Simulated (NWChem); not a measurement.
Correlation energy of ethylene glycol (C$_{2}$H$_{6}$O$_{2}$)

```xyz
10

O      1.3394    -0.5140     0.0167
C      0.6212     0.6720    -0.2370
C     -0.8180     0.2591    -0.4526
O     -1.3084    -0.4350     0.6556
H      2.2021    -0.2896     0.3758
H      0.6709     1.3635     0.6262
H      1.0037     1.2079    -1.1282
H     -1.4438     1.1528    -0.6069
H     -0.8765    -0.3479    -1.3802
H     -0.6229    -1.0811     0.8715
```
Charge 0, spin multiplicity 1.

The numbers come from NWChem runs, not from measurements. All single points use one geometry, from PBE0/def2-SVP, a minimum by its harmonic frequencies. It is one conformer; others weren't searched.

Basis set: cc-pVDZ. Each correlation energy counts from its own Hartree-Fock reference.

```csv
method,correlation energy (mHa),difference from CCSD(T)
CCSD+T(CCSD),-716.8,-0.7
MP2,-660.8,+55.3
CCSD,-699.2,+17.0
SCS-MP2,-650.3,+65.8
CCSD(T),-716.1,0.0
RI-MP2,-660.8,+55.4
```

The values span 66.5 mHa, from CCSD+T(CCSD) (lowest) to SCS-MP2 (highest). 

The correlated methods keep 4 core orbitals frozen. No row is a measurement; the coupled-cluster row has its own basis-set and correlation limits.
